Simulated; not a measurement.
I need energies of removing a hydrogen of CH7B2NSi, SMILES C[Si]1(N)BB1. Use the program's Python interface. Level of theory (for the species named): B3LYP, def2-SVPD basis, multiplicity 1, D4 dispersion.

```xyz
12

C    -1.4720   -0.1765    0.9339
Si    0.1252   -0.1039    0.0479
N     1.5713   -0.3362    1.0210
B     0.2870   -0.7438   -1.6972
B     0.3205    1.0055   -1.4502
H    -1.5479    0.6891    1.6836
H    -1.6301   -1.1128    1.4206
H    -2.2966    0.0456    0.1796
H     2.4286   -0.2196    0.4387
H     1.6481    0.4617    1.7305
H     0.1940   -1.6731   -2.4140
H     0.4488    2.1090   -1.8603
```

`ch7b2nsi_bde.py`
```python
# -*- coding: utf-8 -*-
import dft as az
from ase import Atoms

config = {
    'basis_set': 'def2-SVPD',
    'functional': 'B3LYP',
    'vdw': 'd4',
}


def total_energy(molecule, charge=0, unpaired=0):
    calc = (
        molecule.calculation()
        .basis(gaussian=config['basis_set'])
        .functional(config['functional'], dispersion=config['vdw'])
    )
    if charge:
        calc = calc.charge(charge)
    if unpaired:
        calc = calc.spin('collinear', total=unpaired)
    return calc.run(threads=1).report['free_energy_ev']

def without(molecule, index):
    rest = az.Crystal.molecule()
    for i, site in enumerate(molecule.cartesian_sites):
        if i != index:
            rest = rest.atom(site.symbol, site.position_ang)
    return rest


def main():
    atoms = Atoms(['C', 'Si', 'N', 'B', 'B', 'H', 'H', 'H', 'H', 'H', 'H', 'H'], positions=[
        (-1.472, -0.1765, 0.9339),
        (0.1252, -0.1039, 0.0479),
        (1.5713, -0.3362, 1.021),
        (0.287, -0.7438, -1.6972),
        (0.3205, 1.0055, -1.4502),
        (-1.5479, 0.6891, 1.6836),
        (-1.6301, -1.1128, 1.4206),
        (-2.2966, 0.0456, 0.1796),
        (2.4286, -0.2196, 0.4387),
        (1.6481, 0.4617, 1.7305),
        (0.194, -1.6731, -2.414),
        (0.4488, 2.109, -1.8603),
    ])
    ch7b2nsi = az.Crystal.molecule_from_ase(atoms)

    whole = total_energy(ch7b2nsi, 0)
    hydrogen = total_energy(az.Crystal.molecule().atom('H', (0, 0, 0)), 0, 1)
    print(f'E(molecule) = {whole:.5f} eV, E(H) = {hydrogen:.5f} eV')
    for index in [7, 9, 11]:
        radical = total_energy(without(ch7b2nsi, index), 0, 1)
        print(f'H{index}: homolysis {96.485332 * (radical + hydrogen - whole):.1f} kJ/mol')
        anion = total_energy(without(ch7b2nsi, index), -1)
        print(f'H{index}: loss of a proton {96.485332 * (anion - whole):.1f} kJ/mol')


if __name__ == '__main__':
    main()
```

Output of `python ch7b2nsi_bde.py`:
```text
E(molecule) = -11863.51861 eV, E(H) = -13.63995 eV
H7: homolysis 464.3 kJ/mol
H7: loss of a proton 1577.0 kJ/mol
H9: homolysis 407.7 kJ/mol
H9: loss of a proton 1547.3 kJ/mol
H11: homolysis 341.5 kJ/mol
H11: loss of a proton 1507.5 kJ/mol
```

Reading the output:
- Total energies depend on the basis set; only differences at equal settings carry meaning.
- The geometry is a force-field or estimated start, not a minimum of this method, and the basis set is short of its limit. All parts are taken at fixed geometry, without zero-point energy.
- The expectation value of S² is noticeably off S(S+1) in at least one run, so that state is spin-contaminated.
- b3lyp holds the VWN-RPA fit, as in Gaussian; the form of ORCA and Turbomole is b3lyp5.
- It ran for 2.6 min on 1 thread of INTEL(R) XEON(R) PLATINUM 8581C CPU @ 2.30GHz (Emerald Rapids), on a shared host, peak memory 0.67 GiB.
